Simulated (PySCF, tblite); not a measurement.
**C₄H₆NOSe radical: geometry, infrared bands and EPR parameters**

Aim: predict the infrared bands and EPR parameters of C₄H₆NOSe radical (`O=CN[C@H]1[CH]C[Se]1`).

Programs: tblite 0.8.0 and PySCF 2.14.0, with density-fitted response routines of our own. Each step states its level of theory. These are calculated values for one molecule in the gas phase, unless marked as measured. Atoms are numbered from 0 throughout.

## (1) The molecule as given

13 atoms, charge 0, multiplicity 2; geometry from: force field or distance geometry start.

Bonds of the start (Å): O0–C1 1.27, C1–N2 1.41, N2–C3 1.47, C3–C4 1.54, C4–C5 1.53, C5–Se6 1.95, Se6–C3 1.94, C1–H7 1.09, N2–H8 1.05, C3–H9 1.11, C4–H10 1.11, C5–H11 1.11, C5–H12 1.12.

## (2) Optimising the geometry with GFN2-xTB

What the job is given:

```
{"job": {"kind": "relax", "xc": "GFN2-xTB", "basis": "xTB"}, "charge": 0, "multiplicity": 2}
O      2.206400    -1.155800     1.115700
C      2.240900    -0.036300     0.517000
N      1.188500     0.378900    -0.324300
C      0.004600    -0.446700    -0.583500
C     -0.948600    -0.481100     0.621700
C     -2.130900     0.156900    -0.105200
Se    -1.231800     0.400700    -1.816900
H      3.111600     0.605100     0.673500
H      1.279000     1.297200    -0.815800
H      0.281000    -1.475900    -0.908300
H     -0.600900     0.180000     1.436100
H     -2.979600    -0.554300    -0.184100
H     -2.424700     1.131800     0.356300
```

The run is started by

```
OMP_NUM_THREADS=1 python probes_run.py task.json out
```

One launch serves the whole session: the jobs run in the order shown.

**Question.** This job is followed by: GFN2-xTB harmonic vibrations, gas phase; UKS B3LYP, def2-TZVP-core on Se, pcH-1 on C H N O, non-relativistic, mean-field spin-orbit, GIAO. Predict these results of the whole session: strongest single infrared mode (GFN2-xTB); zero-point energy (GFN2-xTB); g(iso) (B3LYP); ⟨S²⟩; largest a(iso); potential on the surface of density 0.002 e/bohr³, 1st and 99th percentile; property runs in this session.

The runs gave:

| quantity | value |
| --- | --- |
| strongest single infrared mode (GFN2-xTB) | 1760 cm⁻¹, 817 km/mol |
| zero-point energy (GFN2-xTB) | 59.0 kcal/mol |
| g(iso) (B3LYP) | 3.13452 |
| ⟨S²⟩ | 0.753 (exact 0.75) |
| largest a(iso) | 77Se on Se6, -49.0 MHz |
| potential on the surface of density 0.002 e/bohr³, 1st and 99th percentile | -1.70 V and 2.54 V |
| property runs in this session | 1, of which 0 failed and 1 gave unsound results |

Over 135 steps the energy fell by 2.418 eV; of the close pairs, C3–Se6 changed most, 1.941 to 3.760 Å. The frame itself reshapes: C3···Se6 goes from 1.94 to 3.76 Å. All 33 modes are real, so the xTB geometry is a minimum. The strongest single mode, at 1760 cm⁻¹, moves mainly C1 and O0. Unscaled tight-binding wavenumbers are off by several per cent, some by more. Its intensities can rank the bands wrongly. The structure rearranged or came apart on optimisation; the results belong to the end geometry, not to the formula as drawn. Se6 carries the largest spin population, 0.98 e. The isotropic g lies 1132.2 ppt above the free-electron value. These values are not to be trusted: the run shows nearly degenerate orbitals, where second-order g theory doesn't apply. The hyperfine terms hold no scalar relativity, which the heavier nuclei need. Their spin-orbit part is missing too, as the state is near-degenerate. These values are for one conformer; the search (at its own cheap level) found 1 more, at 0.40 kcal/mol, and measured spectra average over such forms.

Wall times with 13 atoms in the input: PySCF, 3.1 min, on one thread of Arm Neoverse V1. The hosts were shared with other jobs, which can slow a run.
